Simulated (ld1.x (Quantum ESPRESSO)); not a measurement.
# F: generating and testing a PAW potential

Aim: build the potential from the settings below, then test how well it stands in for the atom: other configurations, scattering, ghost states and the plane-wave cutoff that it needs.

The numbers are computed with ld1.x (Quantum ESPRESSO) 7.5 (PBE, scalar-relativistic, spin-unpolarised reference atom).

**1. Settings**

Typed settings, in words:

```json
{
  "element": "fluorine (F, Z = 9)",
  "type": "PAW",
  "frozen core": "[He]",
  "valence charge": "7",
  "reference configuration": "2s2 2p5",
  "partial waves": "2s (bound): rcut 0.65, rcutus 0.85 bohr; 2s channel at -1.65 Ry: rcut 0.65, rcutus 0.85 bohr; 2p (bound): rcut 1.05, rcutus 1.30 bohr; 2p channel at 2.85 Ry: rcut 1.05, rcutus 1.30 bohr; 3d channel at -0.05 Ry: rcut 1.20, rcutus 1.40 bohr",
  "local potential": "all-electron potential smoothed inside 0.65 bohr (lloc = -1)",
  "core correction": "not asked for",
  "augmentation charge": "PSQ, inside the norm-conserving radii"
}
```

The outer shells as boxes (Hund's rule for the drawing; the calculation is spin-unpolarised):

```
[He] core
2s [↑↓]
2p [↑↓][↑↓][↑ ]
```

An earlier all-electron run gives the scale for the radii.

All-electron outer shells of the reference configuration (PBE, scalar-relativistic, ld1.x):

```tsv
shell	level (eV)	outermost node (bohr)	outermost maximum (bohr)
1s	-663.37	–	0.11
2s	-29.90	0.24	0.76
2p	-11.11	–	0.71
```

**2. Generating the potential**

F.in

```
 &input
   title='F', zed=9., rel=1, dft='PBE', iswitch=3,
   config='[He] 2s2 2p5 3d-2',
   nld=3, rlderiv=1.55, eminld=-4.0, emaxld=5.0, deld=0.02
 /
 &inputp
   pseudotype=3, lpaw=.true., tm=.true., lloc=-1, rcloc=0.65,
   nlcc=.false.,
   which_augfun='PSQ', rmatch_augfun_nc=.true.,
   file_pseudopw='F.UPF', file_wfcaegen='ae.wfc', file_wfcncgen='nc.wfc', file_beta='beta', file_chi='chi', file_wfcusgen='us.wfc'
 /
5
2S  1  0   2.00   0.00  0.65  0.85  0.0
2S  1  0   0.00  -1.65  0.65  0.85  0.0
2P  2  1   5.00   0.00  1.05  1.30  0.0
2P  2  1   0.00   2.85  1.05  1.30  0.0
3D  3  2  -2.00  -0.05  1.20  1.40  0.0
 &test
   configts(1)='2s2 2p5'
 /
```

Command:

```
$ ld1.x < F.in > F.out
```

Output in F.out (without the banner and most projector matrices):

```text
     Program LD1 v.7.5

     !!!!!!!!!!!!!!!!!!! WARNING !!!!!!!!!!!!!!!!!!!!!!!
     Message from routine ld1_readin:
     US requires at least two energies per channel 3D
     !!!!!!!!!!!!!!!!!!!!!!!!!!!!!!!!!!!!!!!!!!!!!!!!!!!
     --------------------------- All-electron run ----------------------------

     F
     scalar relativistic calculation

     atomic number is  9.00
     dft =PBE   lsd =0 sic =0 latt =0  beta=0.20 tr2=1.0E-14
     Exchange-correlation= PBE
                           (   1   4   3   4   0   0   0)
     mesh =1105 r(mesh) =  99.76081 a.u. xmin = -7.00 dx = 0.01250
     1 Ry =  13.60569312 eV, c = 137.03599908

     n l     nl                  e(Ry)          e(Ha)          e(eV)
     1 0     1S 1( 2.00)       -48.7570       -24.3785      -663.3734
     2 0     2S 1( 2.00)        -2.1976        -1.0988       -29.8996
     2 1     2P 1( 5.00)        -0.8167        -0.4083       -11.1117

     final scf error:  6.3E-15 reached in  26 iterations

     Etot =    -199.489330 Ry,     -99.744665 Ha,   -2714.190600 eV

     Ekin =     199.322998 Ry,      99.661499 Ha,    2711.927538 eV
     Encl =    -477.724055 Ry,    -238.862027 Ha,   -6499.766885 eV
     Eh   =      99.339620 Ry,      49.669810 Ha,    1351.584389 eV
     Exc  =     -20.427893 Ry,     -10.213946 Ha,    -277.935642 eV

     normalization and overlap integrals

     s(1S/1S) =  1.000000  <r> =   0.1763  <r2> =    0.0420  r(max) =   0.1139
     s(2S/2S) =  1.000000  <r> =   1.0034  <r2> =    1.2282  r(max) =   0.7617
     s(2P/2P) =  1.000000  <r> =   1.1050  <r2> =    1.6384  r(max) =   0.7066

     ------------------------ End of All-electron run ------------------------

     --------------------- Generating PAW atomic setup --------------------

      Generating local potential from pseudized AE potential:
      Matching radius rcloc =   0.6500

      Local pseudo, rcloc= 0.656 Estimated cut-off energy=    55.98 Ry

      Computing core charge for PAW:

       r > 0.28 : true rho core
       r < 0.28 : rho core = a sin(br)/r    a=  19.28  b=   8.93

      Integrated core pseudo-charge :   0.93
      Wfc-us  2S rcutus= 0.842  Estimated cut-off energy=    64.01 Ry
      Wfc-us  2S rcutus= 0.842  Estimated cut-off energy=    65.09 Ry
      Wfc-us  2P rcutus= 1.288  Estimated cut-off energy=    47.37 Ry
      Wfc-us  2P rcutus= 1.288  Estimated cut-off energy=    89.59 Ry
      Wfc-us  3D rcutus= 1.388  Estimated cut-off energy=    52.45 Ry

     Required augmentation: PSQ   radius:    1.400000

     Q pseudized with Bessel functions
     Expected ecutrho=     624.9654 due to l1=  0   l2=  2

     Estimated PAW energy =  -59.076593 Ryd

     The PAW screened D coefficients
     3.64316     2.84611     0.00000     0.00000     0.00000
     2.84611     2.22354     0.00000     0.00000     0.00000
     0.00000     0.00000    -0.67949    -0.16143     0.00000
     0.00000     0.00000    -0.16143    -0.66167     0.00000
     0.00000     0.00000     0.00000     0.00000    -0.00330

     The PAW descreened D coefficients (US)
     1.74526     1.35427     0.00000     0.00000     0.00000
     1.35427     1.05089     0.00000     0.00000     0.00000
     0.00000     0.00000     2.34254     1.72474     0.00000
     0.00000     0.00000     1.72474    -0.25844     0.00000
     0.00000     0.00000     0.00000     0.00000     0.05791

     ------------------- End of pseudopotential generation -------------------

     [... the all-electron block is printed once more ...]


     Computing logarithmic derivative in   1.54349
     Computing logarithmic derivative in   1.54349
     Computing the partial wave expansion
     R is outside the sphere for l=    0 j= 0.00
     R is outside the sphere for l=    0 j= 0.00
     R is outside the sphere for l=    1 j= 0.00
     R is outside the sphere for l=    1 j= 0.00
     R is outside the sphere for l=    2 j= 0.00

     ---------------------- Testing the pseudopotential ----------------------

     F
     scalar relativistic calculation

     atomic number is  9.00   valence charge is  7.00
     dft = SLA  PW   PBX  PBC   lsd =0 sic =0 latt =0  beta=0.20 tr2=1.0E-14
     mesh =1105 r(mesh) =  99.76081 xmin = -7.00 dx = 0.01250

     n l     nl             e AE (Ry)        e PS (Ry)    De AE-PS (Ry)
     1 0     2S   1( 2.00)       -2.19758       -2.19762        0.00004
     2 1     2P   1( 5.00)       -0.81670       -0.81670        0.00001

     eps = 2.0E-16  iter =  4

     Etot =    -199.489330 Ry,     -99.744665 Ha,   -2714.190600 eV
     Etotps =   -59.076689 Ry,     -29.538345 Ha,    -803.779303 eV

     Ekin =      50.391596 Ry,      25.195798 Ha,     685.612586 eV
     Encl =    -131.495711 Ry,     -65.747856 Ha,   -1789.090292 eV
     Ehrt =      42.455312 Ry,      21.227656 Ha,     577.633952 eV
     Ecxc =     -20.427886 Ry,     -10.213943 Ha,    -277.935549 eV

     ---------------------- End of pseudopotential test ----------------------
```

Wall time 1.2 s (1 thread of Neoverse-V1, shared host). (Generation and the later configuration tests together.)

Partial waves on a coarse radial grid (AE all-electron, PS pseudo):

| r (bohr) | 2p AE | 2p PS |
| --- | --- | --- |
| 0.070 | 0.0771 | 0.0152 |
| 0.140 | 0.2312 | 0.0596 |
| 0.210 | 0.3968 | 0.1296 |
| 0.280 | 0.5459 | 0.2195 |
| 0.350 | 0.6681 | 0.3224 |
| 0.420 | 0.7622 | 0.4306 |
| 0.490 | 0.8298 | 0.5363 |
| 0.560 | 0.8738 | 0.6326 |
| 0.630 | 0.8979 | 0.7138 |
| 0.700 | 0.9060 | 0.7762 |
| 0.770 | 0.9014 | 0.8180 |
| 0.840 | 0.8873 | 0.8395 |
| 0.910 | 0.8662 | 0.8426 |
| 0.980 | 0.8399 | 0.8307 |
| 1.050 | 0.8102 | 0.8079 |
| 1.120 | 0.7782 | 0.7781 |
| 1.190 | 0.7449 | 0.7450 |
| 1.260 | 0.7110 | 0.7110 |
| 1.330 | 0.6771 | 0.6771 |
| 1.400 | 0.6435 | 0.6435 |
| 1.470 | 0.6107 | 0.6107 |
| 1.540 | 0.5787 | 0.5787 |
| 1.610 | 0.5478 | 0.5478 |
| 1.680 | 0.5181 | 0.5181 |
| 1.750 | 0.4896 | 0.4896 |
| 1.820 | 0.4623 | 0.4623 |

**3. Testing the new file in other configurations**

F.test.in

```
 &input
   title='F', zed=9., rel=1, dft='PBE', iswitch=2,
   config='[He] 2s2 2p5 3d-2'
 /
 &test
   file_pseudo='F.UPF', nconf=8,
   configts(1)='2s2 2p5',
   configts(2)='2s2 2p4',
   configts(3)='2s2 2p3',
   configts(4)='2s2 2p2',
   configts(5)='2s1 2p6',
   configts(6)='2s2 2p5.3',
   configts(7)='2s2 2p1',
   configts(8)='2s2 2p4.5'
 /
```

Command:

```
$ ld1.x < F.test.in > F.test.out
```

F.test.out, the pseudopotential blocks:

```text
     ---------------------- Testing the pseudopotential ----------------------

     F
     scalar relativistic calculation

     atomic number is  9.00   valence charge is  7.00
     dft =SLA  PW   PBX  PBC   lsd =0 sic =0 latt =0  beta=0.20 tr2=1.0E-14
     mesh =1105 r(mesh) =  99.76081 xmin = -7.00 dx = 0.01250

     n l     nl             e AE (Ry)        e PS (Ry)    De AE-PS (Ry)
     1 0     2S   1( 2.00)       -2.19758       -2.19762        0.00004
     2 1     2P   1( 5.00)       -0.81670       -0.81670        0.00001

     eps = 2.0E-16  iter =  4

     Etot =    -199.489330 Ry,     -99.744665 Ha,   -2714.190600 eV
     Etotps =   -59.076689 Ry,     -29.538345 Ha,    -803.779303 eV

     Ekin =      50.391596 Ry,      25.195798 Ha,     685.612586 eV
     Encl =    -131.495711 Ry,     -65.747856 Ha,   -1789.090292 eV
     Ehrt =      42.455312 Ry,      21.227656 Ha,     577.633952 eV
     Ecxc =     -20.427886 Ry,     -10.213943 Ha,    -277.935549 eV

     ---------------------- End of pseudopotential test ----------------------

     ---------------------- Testing the pseudopotential ----------------------

     F
     scalar relativistic calculation

     atomic number is  9.00   valence charge is  7.00
     dft =SLA  PW   PBX  PBC   lsd =0 sic =0 latt =0  beta=0.20 tr2=1.0E-14
     mesh =1105 r(mesh) =  99.76081 xmin = -7.00 dx = 0.01250

     n l     nl             e AE (Ry)        e PS (Ry)    De AE-PS (Ry)
     1 0     2S   1( 2.00)       -3.48292       -3.48206       -0.00086
     2 1     2P   1( 4.00)       -2.08065       -2.07979       -0.00086

     eps = 7.0E-17  iter =  9

     Etot =    -198.064175 Ry,     -99.032088 Ha,   -2694.800384 eV
     Etotps =   -57.651907 Ry,     -28.825954 Ha,    -784.394155 eV
     dEtot_ae =       1.425155 Ry
     dEtot_ps =       1.424782 Ry,   Delta E=       0.000373 Ry

     Ekin =      49.022966 Ry,      24.511483 Ha,     666.991428 eV
     Encl =    -121.176037 Ry,     -60.588019 Ha,   -1648.683976 eV
     Ehrt =      33.918269 Ry,      16.959134 Ha,     461.481557 eV
     Ecxc =     -19.417105 Ry,      -9.708552 Ha,    -264.183166 eV

     ---------------------- End of pseudopotential test ----------------------

     ---------------------- Testing the pseudopotential ----------------------

     F
     scalar relativistic calculation

     atomic number is  9.00   valence charge is  7.00
     dft =SLA  PW   PBX  PBC   lsd =0 sic =0 latt =0  beta=0.20 tr2=1.0E-14
     mesh =1105 r(mesh) =  99.76081 xmin = -7.00 dx = 0.01250

     n l     nl             e AE (Ry)        e PS (Ry)    De AE-PS (Ry)
     1 0     2S   1( 2.00)       -4.99731       -4.99676       -0.00056
     2 1     2P   1( 3.00)       -3.60167       -3.60126       -0.00041

     eps = 1.4E-16  iter =  9

     Etot =    -195.242940 Ry,     -97.621470 Ha,   -2656.415526 eV
     Etotps =   -54.831332 Ry,     -27.415666 Ha,    -746.018278 eV
     dEtot_ae =       4.246390 Ry
     dEtot_ps =       4.245357 Ry,   Delta E=       0.001033 Ry

     Ekin =      46.185831 Ry,      23.092916 Ha,     628.390246 eV
     Encl =    -108.061307 Ry,     -54.030653 Ha,   -1470.248976 eV
     Ehrt =      25.215394 Ry,      12.607697 Ha,     343.072916 eV
     Ecxc =     -18.171251 Ry,      -9.085625 Ha,    -247.232464 eV

     ---------------------- End of pseudopotential test ----------------------

     ---------------------- Testing the pseudopotential ----------------------

     F
     scalar relativistic calculation

     atomic number is  9.00   valence charge is  7.00
     dft =SLA  PW   PBX  PBC   lsd =0 sic =0 latt =0  beta=0.20 tr2=1.0E-14
     mesh =1105 r(mesh) =  99.76081 xmin = -7.00 dx = 0.01250

     n l     nl             e AE (Ry)        e PS (Ry)    De AE-PS (Ry)
     1 0     2S   1( 2.00)       -6.70364       -6.70537        0.00173
     2 1     2P   1( 2.00)       -5.34782       -5.34925        0.00143

     eps = 7.6E-15  iter =  8

     Etot =    -190.786158 Ry,     -95.393079 Ha,   -2595.777923 eV
     Etotps =   -50.373889 Ry,     -25.186945 Ha,    -685.371681 eV
     dEtot_ae =       8.703171 Ry
     dEtot_ps =       8.702800 Ry,   Delta E=       0.000372 Ry

     Ekin =      41.638588 Ry,      20.819294 Ha,     566.521856 eV
     Encl =     -92.306156 Ry,     -46.153078 Ha,   -1255.889231 eV
     Ehrt =      17.042296 Ry,       8.521148 Ha,     231.872253 eV
     Ecxc =     -16.748618 Ry,      -8.374309 Ha,    -227.876559 eV

     ---------------------- End of pseudopotential test ----------------------

     ---------------------- Testing the pseudopotential ----------------------

     F
     scalar relativistic calculation

     atomic number is  9.00   valence charge is  7.00
     dft =SLA  PW   PBX  PBC   lsd =0 sic =0 latt =0  beta=0.20 tr2=1.0E-14
     mesh =1105 r(mesh) =  99.76081 xmin = -7.00 dx = 0.01250

     n l     nl             e AE (Ry)        e PS (Ry)    De AE-PS (Ry)
     1 0     2S   1( 1.00)       -2.23280       -2.23294        0.00014
     2 1     2P   1( 6.00)       -0.84819       -0.84823        0.00004

     eps = 2.1E-15  iter =  9

     Etot =    -198.106554 Ry,     -99.053277 Ha,   -2695.376983 eV
     Etotps =   -57.693844 Ry,     -28.846922 Ha,    -784.964738 eV
     dEtot_ae =       1.382775 Ry
     dEtot_ps =       1.382845 Ry,   Delta E=      -0.000070 Ry

     Ekin =      48.885129 Ry,      24.442564 Ha,     665.116062 eV
     Encl =    -128.512562 Ry,     -64.256281 Ha,   -1748.502475 eV
     Ehrt =      42.202814 Ry,      21.101407 Ha,     574.198535 eV
     Ecxc =     -20.269225 Ry,     -10.134613 Ha,    -275.776861 eV

     ---------------------- End of pseudopotential test ----------------------

     ---------------------- Testing the pseudopotential ----------------------

     F
     scalar relativistic calculation

     atomic number is  9.00   valence charge is  7.00
     dft =SLA  PW   PBX  PBC   lsd =0 sic =0 latt =0  beta=0.20 tr2=1.0E-14
     mesh =1105 r(mesh) =  99.76081 xmin = -7.00 dx = 0.01250

     n l     nl             e AE (Ry)        e PS (Ry)    De AE-PS (Ry)
     1 0     2S   1( 2.00)       -1.86725       -1.86752        0.00027
     2 1     2P   1( 5.30)       -0.49676       -0.49700        0.00024

     eps = 7.1E-15  iter =  9

     Etot =    -199.685554 Ry,     -99.842777 Ha,   -2716.860368 eV
     Etotps =   -59.272972 Ry,     -29.636486 Ha,    -806.449865 eV
     dEtot_ae =      -0.196224 Ry
     dEtot_ps =      -0.196283 Ry,   Delta E=       0.000058 Ry

     Ekin =      50.562838 Ry,      25.281419 Ha,     687.942453 eV
     Encl =    -133.999638 Ry,     -66.999819 Ha,   -1823.157958 eV
     Ehrt =      44.836888 Ry,      22.418444 Ha,     610.036939 eV
     Ecxc =     -20.673059 Ry,     -10.336530 Ha,    -281.271299 eV

     ---------------------- End of pseudopotential test ----------------------

     ---------------------- Testing the pseudopotential ----------------------

     F
     scalar relativistic calculation

     atomic number is  9.00   valence charge is  7.00
     dft =SLA  PW   PBX  PBC   lsd =0 sic =0 latt =0  beta=0.20 tr2=1.0E-14
     mesh =1105 r(mesh) =  99.76081 xmin = -7.00 dx = 0.01250

     n l     nl             e AE (Ry)        e PS (Ry)    De AE-PS (Ry)
     1 0     2S   1( 2.00)       -8.57765       -8.58185        0.00420
     2 1     2P   1( 1.00)       -7.29740       -7.29826        0.00086

     eps = 1.5E-15  iter =  7

     Etot =    -184.479831 Ry,     -92.239915 Ha,   -2509.975963 eV
     Etotps =   -44.065733 Ry,     -22.032866 Ha,    -599.544840 eV
     dEtot_ae =      15.009499 Ry
     dEtot_ps =      15.010956 Ry,   Delta E=      -0.001457 Ry

     Ekin =      35.230746 Ry,      17.615373 Ha,     479.338717 eV
     Encl =     -74.058919 Ry,     -37.029460 Ha,   -1007.622931 eV
     Ehrt =       9.968575 Ry,       4.984287 Ha,     135.629368 eV
     Ecxc =     -15.206134 Ry,      -7.603067 Ha,    -206.889993 eV

     ---------------------- End of pseudopotential test ----------------------

     ---------------------- Testing the pseudopotential ----------------------

     F
     scalar relativistic calculation

     atomic number is  9.00   valence charge is  7.00
     dft =SLA  PW   PBX  PBC   lsd =0 sic =0 latt =0  beta=0.20 tr2=1.0E-14
     mesh =1105 r(mesh) =  99.76081 xmin = -7.00 dx = 0.01250

     n l     nl             e AE (Ry)        e PS (Ry)    De AE-PS (Ry)
     1 0     2S   1( 2.00)       -2.80814       -2.80769       -0.00045
     2 1     2P   1( 4.50)       -1.41356       -1.41308       -0.00048

     eps = 4.5E-15  iter =  7

     Etot =    -198.934914 Ry,     -99.467457 Ha,   -2706.647396 eV
     Etotps =   -58.522352 Ry,     -29.261176 Ha,    -796.237164 eV
     dEtot_ae =       0.554415 Ry
     dEtot_ps =       0.554337 Ry,   Delta E=       0.000078 Ry

     Ekin =      49.872408 Ry,      24.936204 Ha,     678.548683 eV
     Encl =    -126.699518 Ry,     -63.349759 Ha,   -1723.834757 eV
     Ehrt =      38.260995 Ry,      19.130498 Ha,     520.567358 eV
     Ecxc =     -19.956238 Ry,      -9.978119 Ha,    -271.518449 eV

     ---------------------- End of pseudopotential test ----------------------
```

The tests as a table, with energies relative to 2s2 2p5.

| valence configuration | charge | ΔE all-electron (eV) | error AE − PS (meV) |
| --- | --- | --- | --- |
| 2s2 2p4 | +1 | 19.390 | +5.1 |
| 2s2 2p3 | +2 | 57.775 | +14 |
| 2s2 2p2 | +3 | 118.413 | +5.1 |
| 2s1 2p6 | 0 | 18.814 | -1.0 |
| 2s2 2p5.3 | -0.3 | -2.670 | +0.8 |
| 2s2 2p1 | +4 | 204.215 | -20 |
| 2s2 2p4.5 | +0.5 | 7.543 | +1.1 |

**4. Scattering by logarithmic derivatives**

Taken from the files of the generation run. The phase is arctan(r·u′/u) with u = r·R, unwrapped, with energies in Ry. A pole is an energy at which the radial function vanishes at the test radius. The pseudo phase is shifted by a multiple of π to meet the all-electron one at the reference energy. Levels narrower than the energy grid can be missing from the poles. Left out: d, where the overlap operator is not positive , so their phases aren't trusted. The last column is the largest difference on the grid between −1 and +1 Ry.

```tsv
channel	radius (bohr)	reference (Ry)	poles AE	poles PS	window around the reference with phases within 0.05 rad (Ry)	largest difference near zero (rad)
s	1.54	-2.20	-1.01	-1.01	the whole range	0.000
p	1.54	-0.82	0.35	0.34	below 4.8	0.001
```

Phases (rad) along the scan:

| E (Ry) | p AE | p PS | s AE | s PS |
| --- | --- | --- | --- | --- |
| -4.00 | 1.205 | 1.202 | 1.017 | 1.017 |
| -3.52 | 1.168 | 1.165 | 0.840 | 0.840 |
| -3.04 | 1.115 | 1.112 | 0.414 | 0.414 |
| -2.56 | 1.033 | 1.029 | -0.518 | -0.518 |
| -2.08 | 0.884 | 0.880 | -1.170 | -1.170 |
| -1.60 | 0.548 | 0.544 | -1.425 | -1.425 |
| -1.12 | -0.291 | -0.292 | -1.550 | -1.550 |
| -0.64 | -1.095 | -1.096 | -1.627 | -1.627 |
| -0.16 | -1.415 | -1.416 | -1.683 | -1.683 |
| 0.32 | -1.565 | -1.566 | -1.727 | -1.728 |
| 0.80 | -1.655 | -1.656 | -1.768 | -1.768 |
| 1.28 | -1.722 | -1.722 | -1.806 | -1.807 |
| 1.76 | -1.778 | -1.779 | -1.846 | -1.847 |
| 2.24 | -1.832 | -1.832 | -1.890 | -1.891 |
| 2.72 | -1.889 | -1.889 | -1.941 | -1.942 |
| 3.20 | -1.954 | -1.954 | -2.002 | -2.004 |
| 3.68 | -2.035 | -2.037 | -2.081 | -2.084 |
| 4.16 | -2.143 | -2.152 | -2.186 | -2.191 |
| 4.64 | -2.296 | -2.330 | -2.335 | -2.343 |

**5. Cutoff and ghost test in a Bessel basis**

This step uses the generator's waves and projectors in a separate script. Basis: spherical Bessel functions vanishing at 20 bohr, q² up to the cutoff; potential fixed at the reference.

No cutoffs are read. The overlap operator is not positive in d (lowest eigenvalue -7.535), so the test is not defined there. The ghost test is not conclusive.

**6. What came out**

| quantity | value |
| --- | --- |
| cutoffs | not determined |
| bound ghosts | not determined |
| largest test error (AE − PS) | -20 meV, for 2s2 2p1 |
| largest phase difference near zero energy, channels read | 0.001 rad |
| lowest eigenvalue of the overlap (Bessel basis) | -7.535 (d) |
| density cutoff estimated by the generator | 625 Ry |

In words: The overlap operator is not positive definite in d, so a plane-wave run would break down once the basis is large enough. By total energies transferability is good: the largest error is 20 meV on 204.2 eV, for 2s2 2p1. No cutoffs are read. Ghosts could not be judged. Near zero energy the phases of the channels with partial waves that could be evaluated agree within 0.001 rad.
